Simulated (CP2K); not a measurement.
# CH7GeSi (SMILES [SiH3][CH2][GeH2]): an attempt with CP2K

Aim: energy and forces of CH7GeSi.

The calculation is run with CP2K 2026.2.

1 further run of the same task is left out (set aside as unsound or not needed).

**1. Starting point**

CH7GeSi has 10 atoms, charge 0, and is taken as a doublet. SMILES: `[SiH3][CH2][GeH2]`. The shape comes from GFN2-xTB, which is rough for such elements, and wasn't checked as a minimum. This is one conformer, not always the lowest.

Bond lengths: Si1–C2 1.900 Å, C2–Ge3 2.010 Å, Si1–H4 1.469 Å, Si1–H5 1.463 Å, Si1–H6 1.463 Å, C2–H7 1.089 Å, C2–H8 1.089 Å, Ge3–H9 1.565 Å, Ge3–H10 1.565 Å. Some angles: Si1–C2–Ge3 110.9°, Si1–C2–H7 110.5°, Si1–C2–H8 110.5°, Ge3–C2–H7 109.0°, Ge3–C2–H8 108.9°, C2–Si1–H4 107.5°, C2–Si1–H5 109.9°, C2–Si1–H6 109.9°, C2–Ge3–H9 105.2°, C2–Ge3–H10 105.2°.

**2. The input as written**

molecule.inp reads:

```
&FORCE_EVAL
    METHOD Quickstep
    &DFT
        CHARGE 0
        MULTIPLICITY 2
        SPIN_POLARIZED T
        &QS
            METHOD PM3
            EPS_DEFAULT 1.0E-10
            &SE
                &COULOMB
                    CUTOFF [angstrom] 50
                    RC_RANGE [angstrom] 0
                &END
                &EXCHANGE
                    CUTOFF [angstrom] 50
                    RC_RANGE [angstrom] 0
                &END
            &END
        ! no periodic images
        &POISSON
            PERIODIC NONE
            POISSON_SOLVER ANALYTIC
        &END
        &SCF
            SCF_GUESS ATOMIC
            EPS_SCF 1.0E-06
            MAX_SCF 150
            ADDED_MOS 4
            &DIAGONALIZATION
                ALGORITHM STANDARD
            &END
            &MIXING
                METHOD DIRECT_P_MIXING
                ALPHA 0.4
            &END
        &END
        &PRINT
            &MOMENTS
                PERIODIC F
                REFERENCE COM
                MAX_MOMENT 1
            &END
            &MO ON
                ENERGIES T
                OCCUPATION_NUMBERS T
                NDIGITS 6
                &EACH
                    QS_SCF 0
                &END
                ADD_LAST NUMERIC
            &END
            &HIRSHFELD OFF
            &END
        &END
    &END
    ! structure
    &SUBSYS
        &CELL
            ABC [angstrom] 20.5 19.1 19.3
            PERIODIC NONE
        &END
        &COORD
            Si    -1.135490     0.427340    -0.434320
            C      0.132890    -0.949060    -0.105040
            Ge     1.784050    -0.206480     0.768120
            H     -2.306410    -0.193980    -1.067390
            H     -0.563280     1.426370    -1.337640
            H     -1.535160     1.048660     0.828920
            H     -0.295320    -1.715120     0.540180
            H      0.416350    -1.437050    -1.036570
            H      1.265940     0.619960     1.991870
            H      2.236430     0.979350    -0.148140
        &END
        &TOPOLOGY
            &CENTER_COORDINATES
            &END
        &END
    &END
    &PRINT
        &FORCES ON
        &END
    &END
&END

&GLOBAL
    PROJECT_NAME molecule
    RUN_TYPE ENERGY_FORCE
    PRINT_LEVEL MEDIUM
&END
```

The run is started by

```bash
OMP_NUM_THREADS=1 cp2k.psmp molecule.inp > molecule.out
```

What it wrote:

```text
Possible matches for unknown subsection

 POISSON

   keyword EPSISO in section %__ROOT__%FORCE_EVAL%DFT%QS score:  106
   keyword EPS_ISO in section %__ROOT__%FORCE_EVAL%DFT%QS score:  105
   keyword EPSSVD in section %__ROOT__%FORCE_EVAL%DFT%QS score:  105
   enum PS in section %__ROOT__%FORCE_EVAL%DFT%QS for keyword EXTRAPOLATION score:  105
   enum PS in section %__ROOT__%FORCE_EVAL%DFT%QS for keyword INTERPOLATION score:  105

 *******************************************************************************
 *   ___                                                                       *
 *  /   \                                                                      *
 * [ABORT]                                                                     *
 *  \___/                unknown subsection POISSON of section QS              *
 *    |                                                                        *
 *  O/|                                                                        *
 * /| |                                                                        *
 * / \                                               input/input_parsing.F:192 *
 *******************************************************************************

 ===== Routine Calling Stack =====

            5 section_vals_parse
            4 section_vals_parse
            3 section_vals_parse
            2 section_vals_parse
            1 read_input
```

It took 1.2 s on 1 thread of Intel Xeon Platinum 8259CL at 2.50GHz (Skylake/Cascade Lake), shared host; peak memory 0.16 GiB.

**3. Reading the log**

The input was rejected.

The telling line is `\___/                unknown subsection POISSON of section QS`. The fault: a section of the input isn't closed.
